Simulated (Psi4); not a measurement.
**wB97X-D/def2-SVP (core potential, sweep point 6) run of TlCl (SMILES [Cl][Tl])**

What is the vertical electron affinity of TlCl at wB97X-D/def2-SVP (core potential, sweep point 6)? Input form: a Python script.

The calculation is run with Psi4 1.11.

4 further runs of the same task are left out: 4 set aside as unsound or not needed.

## 1. The system as given

TlCl has 2 atoms, charge 0, and is taken as a singlet. SMILES: `[Cl][Tl]`. The bond length is the measured one.

Bond lengths: Cl1–Tl2 2.485 Å.

## 2. A single-point energy at wB97X-D/def2-SVP (core potential, sweep point 6)

Contents of run.py:

```python
import psi4

psi4.set_memory('1600 MB')
psi4.set_num_threads(1)
psi4.set_output_file('cltl.out', False)

molecule = psi4.geometry("""
Cl     0.00000000     0.00000000     0.00000000
Tl     0.00000000     0.00000000     4.69564061
units au
symmetry c1
""")

psi4.set_options({
    'basis': 'def2-SVP',
    'reference': 'rks',
    'puream': True,
    'scf_type': 'pk',
    'dft_radial_points': 99,
    'dft_spherical_points': 590,
})

e = psi4.energy("wb97x-d", molecule=molecule)
print(f'total energy {e:.8f} hartree = {e * 27.211386:.5f} eV')
```

The run is started by

```sh
$ python run.py
```

cltl.out:

```text
[...]
    !!!  WARNING: ECP capability is in beta. Please check occupations closely.  !!!
[...]
  Running in c1 symmetry.
[...]
  Nuclear repulsion =   76.027965010720877
[...]
  Multiplicity = 1
[...]
  Nalpha       = 19
  Nbeta        = 19
[...]
    Number of basis functions: 44
[...]
   @RKS iter   1:  -632.64588611599834   -1.26554e+00   7.05122e-03 DIIS/ADIIS
[...]
   @RKS iter   8:  -632.70583004611979   -2.08536e-09   1.98233e-07 DIIS
[...]
    Orbital Energies [Eh]
    ---------------------
    Doubly Occupied:
       1A   -101.603038     2A     -9.509278     3A     -7.258668
       4A     -7.255873     5A     -7.255873     6A     -5.125472
       7A     -3.099558     8A     -3.099558     9A     -3.092269
      10A     -0.842025    11A     -0.742364    12A     -0.742364
      13A     -0.736535    14A     -0.736535    15A     -0.729120
      16A     -0.485868    17A     -0.349346    18A     -0.349346
      19A     -0.330355
[...]
  @RKS Final Energy:  -632.70583004611979
   => Energetics <=
    Nuclear Repulsion Energy =             76.0279650107208766
    One-Electron Energy =               -1089.8514575670551494
    Two-Electron Energy =                 411.9961080994586382
    DFT Exchange-Correlation Energy =     -30.8783508022958770
    Empirical Dispersion Energy =          -0.0000947869481980
    VV10 Nonlocal Energy =                  0.0000000000000000
    Total Energy =                       -632.7058300461197859
[...]
 Multipole Moments:
 ------------------------------------------------------------------------------------
     Multipole            Electronic (a.u.)      Nuclear  (a.u.)        Total (a.u.)
 ------------------------------------------------------------------------------------
 L = 1.  Multiply by 2.5417464519 to convert [e a0] to [Debye]
 Dipole X            :         -0.0000003            0.0000000           -0.0000003
 Dipole Y            :          0.0000000            0.0000000            0.0000000
 Dipole Z            :         55.4089840          -53.8212269            1.5877571
 Magnitude           :                                                    1.5877571
[...]
```

The script printed:

```text
total energy -632.70583005 hartree = -17216.80257 eV
```

It took 2.8 s on 1 thread of Intel Xeon 6975P-C (Granite Rapids), shared host; peak memory 0.32 GiB.

## 3. The doublet anion

Contents of run.py:

```python
import psi4

psi4.set_memory('1600 MB')
psi4.set_num_threads(1)
psi4.set_output_file('run.log', False)

molecule = psi4.geometry("""
-1 2
Cl     0.00000000     0.00000000     0.00000000
Tl     0.00000000     0.00000000     4.69564061
units au
symmetry c1
""")

psi4.set_options({
    'basis': 'def2-SVP',
    'reference': 'uks',
    'puream': True,
    'scf_type': 'pk',
    'dft_radial_points': 99,
    'dft_spherical_points': 590,
    'maxiter': 150,
})

energy_value = psi4.energy('WB97X-D')
print('E =', round(energy_value, 9))
```

The run is started by

```sh
$ python run.py
```

run.log:

```text
[...]
    !!!  WARNING: ECP capability is in beta. Please check occupations closely.  !!!
[...]
  Running in c1 symmetry.
[...]
  Nuclear repulsion =   76.027965010720877
[...]
  Multiplicity = 2
[...]
  Nalpha       = 20
  Nbeta        = 19
[...]
    Number of basis functions: 44
[...]
   @UKS iter   1:  -632.59879619457593   -1.21845e+00   8.44903e-03 ADIIS/DIIS
[...]
   @UKS iter   8:  -632.69752977662483   -1.01606e-07   8.32264e-07 DIIS
[...]
   @S^2 Observed:                7.511461444E-01
[...]
    Orbital Energies [Eh]
    ---------------------
    Alpha Occupied:
       1A   -101.409181     2A     -9.315882     3A     -7.065154
       4A     -7.063007     5A     -7.062533     6A     -4.895040
       7A     -2.870851     8A     -2.864633     9A     -2.862284
      10A     -0.650860    11A     -0.510513    12A     -0.510468
      13A     -0.507346    14A     -0.502485    15A     -0.500884
      16A     -0.279812    17A     -0.167089    18A     -0.165808
      19A     -0.135746    20A      0.019978
    Alpha Virtual:
      21A      0.181671    22A      0.240663    23A      0.398862
      24A      0.423525    25A      0.423997    26A      0.453968
[...]
  @UKS Final Energy:  -632.69752977662483
   => Energetics <=
    Nuclear Repulsion Energy =             76.0279650107208766
    One-Electron Energy =               -1097.8700672093436879
    Two-Electron Energy =                 420.1003878865400907
    DFT Exchange-Correlation Energy =     -30.9557206775939129
    Empirical Dispersion Energy =          -0.0000947869481980
    VV10 Nonlocal Energy =                  0.0000000000000000
    Total Energy =                       -632.6975297766248332
[...]
 Multipole Moments:
 ------------------------------------------------------------------------------------
     Multipole            Electronic (a.u.)      Nuclear  (a.u.)        Total (a.u.)
 ------------------------------------------------------------------------------------
 L = 1.  Multiply by 2.5417464519 to convert [e a0] to [Debye]
 Dipole X            :         -0.0000004            0.0000000           -0.0000004
 Dipole Y            :         -0.0000003            0.0000000           -0.0000003
 Dipole Z            :         54.9932360          -53.8212269            1.1720091
 Magnitude           :                                                    1.1720091
[...]
```

The script printed:

```text
E = -632.697529777
```

Run time: 3.3 s. Hardware: 1 thread of Intel Xeon 6975P-C (Granite Rapids), shared host; peak memory 0.33 GiB.

## 4. Results

At wB97X-D/def2-SVP (core potential, sweep point 6):

| quantity | value |
| --- | --- |
| singlet TlCl: total energy | -632.70583 Eh |
| singlet TlCl: dipole moment | 4.04 D |
| singlet TlCl: HOMO energy | -8.99 eV |
| singlet TlCl: LUMO energy | -0.08 eV |
| singlet TlCl: HOMO–LUMO gap | 8.91 eV |
| singlet TlCl: dispersion energy | -0.25 kJ/mol |
| doublet anion: total energy | -632.69753 Eh |
| doublet anion: HOMO energy (highest over α and β) | 0.54 eV |
| doublet anion: LUMO energy (lowest over α and β) | 4.91 eV |
| doublet anion: dispersion energy | -0.25 kJ/mol |
| doublet anion: ⟨S²⟩ | 0.751 |
| vertical electron affinity (to the doublet anion) | -0.226 eV |

What this shows: The anion lies 0.23 eV (21.8 kJ/mol) above the neutral: the electron isn't bound at this level, and such a value depends on the basis. Without diffuse functions anions come out too high. The HOMO (doublet anion) lies at positive energy, 0.54 eV; only total energies tell whether the electron is bound.
